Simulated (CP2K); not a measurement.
**GFN1-xTB run of GaHCl2O (SMILES [OH][Ga]([Cl])[Cl])**

What is the energy change on altering one bond length of GaHCl2O at GFN1-xTB? 

The calculation is run with CP2K 2026.2.

4 further runs of the same task are left out: 3 that didn't finish, 1 set aside as unsound or not needed.

**1. The structure to begin with**

The species is GaHCl2O (5 atoms), meant as a singlet with charge 0. As SMILES, `[OH][Ga]([Cl])[Cl]`. Geometry: relaxed at PBE0-D4/def2-TZVP.

Bond lengths: O1–Ga2 1.765 Å, Ga2–Cl3 2.109 Å, Ga2–Cl4 2.123 Å, O1–H5 0.961 Å. Angles: O1–Ga2–Cl3 118.8°, O1–Ga2–Cl4 120.6°, Cl3–Ga2–Cl4 120.6°, Ga2–O1–H5 112.9°.

**2. The energy at GFN1-xTB**

molecule.xyz

```xyz
5

O      0.254500     1.354600     0.245900
Ga     0.118500    -0.394500     0.056800
Cl     1.500000    -1.634900     1.057700
Cl    -1.407900    -1.236300    -1.155800
H     -0.415200     1.837400    -0.246000
```

run.inp

```
&GLOBAL
 PROJECT_NAME run
 RUN_TYPE ENERGY
 PRINT_LEVEL MEDIUM
&END GLOBAL

&FORCE_EVAL
 METHOD QUICKSTEP
 &DFT
  CHARGE 0
  MULTIPLICITY 1
  &QS
   METHOD XTB
   EPS_DEFAULT 1.0E-10
   &XTB
    GFN_TYPE 1
    CHECK_ATOMIC_CHARGES F
   &END XTB
  &END QS
  &POISSON
   PERIODIC NONE
   POISSON_SOLVER ANALYTIC
  &END POISSON
  &SCF
   SCF_GUESS ATOMIC
   EPS_SCF 1.0E-06
   MAX_SCF 50
   &OT ON
    MINIMIZER CG
    PRECONDITIONER FULL_ALL
   &END OT
   &OUTER_SCF
    EPS_SCF 1.0E-06
    MAX_SCF 8
   &END OUTER_SCF
  &END SCF
  &PRINT
   &MOMENTS
    PERIODIC F
    REFERENCE COM
    MAX_MOMENT 1
   &END MOMENTS
   &MO_CUBES
    NLUMO 5
    NHOMO -1
    WRITE_CUBE F
   &END MO_CUBES
   &HIRSHFELD OFF
   &END HIRSHFELD
  &END PRINT
 &END DFT
 &SUBSYS
  &CELL
   ABC [angstrom] 18.9 19.5 18.2
   PERIODIC NONE
  &END CELL
  &TOPOLOGY
   COORD_FILE_NAME molecule.xyz
   COORD_FILE_FORMAT XYZ
   &CENTER_COORDINATES
   &END CENTER_COORDINATES
  &END TOPOLOGY
 &END SUBSYS
&END FORCE_EVAL
```

Launch:

```sh
OMP_NUM_THREADS=1 cp2k.psmp run.inp > run.out
```

The log of the run:

```text
CP2K| version string:                                       CP2K version 2026.2
[...]
 GLOBAL| Method name                                                        CP2K
[...]
 GLOBAL| Run type                                                         ENERGY
[...]
                             - Atoms:                                          5
[...]
                             - Spherical basis functions:                     33
[...]
 Number of electrons:                                                         24
[...]
     1 OT CG       0.15E+00    0.0     0.12844654       -15.0748927978 -1.51E+01
[...]
    16 OT CG       0.95E-01    0.0     0.00000043       -15.2187643420 -2.15E-11
  *** SCF run converged in    16 steps ***
[...]
 TB_DIPOLE| Moment [Debye]         -0.91396523       0.20885143      -0.69367695
 TB_DIPOLE| Derivative [a.u.]       0.00000000       0.00000000       0.00000000
[...]
 ENERGY| Total FORCE_EVAL ( QS ) energy [hartree]            -15.218764342033813
[...]
```

It took 1.6 s on 1 thread of Intel Xeon at 2.70GHz, shared host; peak memory 0.29 GiB.

**3. The distorted shape, same level**

molecule.xyz

```xyz
5

O      0.589329     1.113215     0.491835
Ga     0.453329    -0.635885     0.302735
Cl     1.834829    -1.876285     1.303635
Cl    -1.073071    -1.477685    -0.909865
H     -0.415200     1.837400    -0.246000
```

molecule.inp

```
&GLOBAL
    PROJECT_NAME molecule
    RUN_TYPE ENERGY
    PRINT_LEVEL MEDIUM
&END

&FORCE_EVAL
    METHOD QS
    &DFT
        &QS
            METHOD XTB
            EPS_DEFAULT 1.0E-10
            &XTB
                GFN_TYPE 1
                CHECK_ATOMIC_CHARGES F
            &END
        &END
        # cluster boundary conditions
        &POISSON
            PERIODIC NONE
            POISSON_SOLVER ANALYTIC
        &END
        # self-consistent field
        &SCF
            SCF_GUESS ATOMIC
            EPS_SCF 1.0E-06
            MAX_SCF 50
            &OT
                MINIMIZER CG
                PRECONDITIONER FULL_ALL
            &END
            &OUTER_SCF
                EPS_SCF 1.0E-06
                MAX_SCF 8
            &END
        &END
        # extra output
        &PRINT
            &MOMENTS
                PERIODIC F
                REFERENCE COM
                MAX_MOMENT 1
            &END
            &MO_CUBES
                NLUMO 5
                NHOMO -1
                WRITE_CUBE F
            &END
            &HIRSHFELD OFF
            &END
        &END
    &END
    &SUBSYS
        &CELL
            ABC 18.9 19.7 18.2
            PERIODIC NONE
        &END
        &TOPOLOGY
            COORD_FILE_NAME molecule.xyz
            COORD_FILE_FORMAT XYZ
            &CENTER_COORDINATES
            &END
        &END
    &END
&END
```

Launch:

```sh
OMP_NUM_THREADS=1 cp2k.psmp molecule.inp > molecule.out
```

The log of the run:

```text
CP2K| version string:                                       CP2K version 2026.2
[...]
 GLOBAL| Method name                                                        CP2K
[...]
 GLOBAL| Run type                                                         ENERGY
[...]
                             - Atoms:                                          5
[...]
                             - Spherical basis functions:                     33
[...]
 Number of electrons:                                                         24
[...]
     1 OT CG       0.15E+00    0.0     0.19263806       -14.9031170818 -1.49E+01
[...]
    18 OT CG       0.92E-01    0.0     0.00000098       -15.1374566963 -4.96E-11
  *** SCF run converged in    18 steps ***
[...]
 TB_DIPOLE| Moment [Debye]         -1.28838785       0.89183080      -0.94882690
 TB_DIPOLE| Derivative [a.u.]       0.00000000       0.00000000       0.00000000
[...]
 ENERGY| Total FORCE_EVAL ( QS ) energy [hartree]            -15.137456696290888
[...]
```

Run time: 1.7 s. Hardware: 1 thread of Intel Xeon at 2.70GHz, shared host; peak memory 0.29 GiB.

**4. Results**

At GFN1-xTB:

```
                                                         quantity         value
                                        first shape: total energy  -15.21876 Eh
           first shape: dipole moment (from atomic charges alone)        1.17 D
                                         first shape: HOMO energy     -12.76 eV
                                   first shape: dispersion energy  -4.23 kJ/mol
                                    distorted shape: total energy  -15.13746 Eh
       distorted shape: dipole moment (from atomic charges alone)        1.83 D
                                     distorted shape: HOMO energy     -12.67 eV
                               distorted shape: dispersion energy  -4.71 kJ/mol
energy change with the O1–H5 bond stretched from 0.961 to 1.442 Å      2.212 eV
```

With the O1–H5 bond stretched from 0.961 to 1.442 Å the energy rises by 2.21 eV (213 kJ/mol). The first shape isn't relaxed at this level, so the change isn't measured from a minimum. The dipole (first shape) comes from point charges on the atoms alone, without atomic dipoles, so it is partial. The dipole (distorted shape) comes from point charges on the atoms alone, without atomic dipoles, so it is partial.
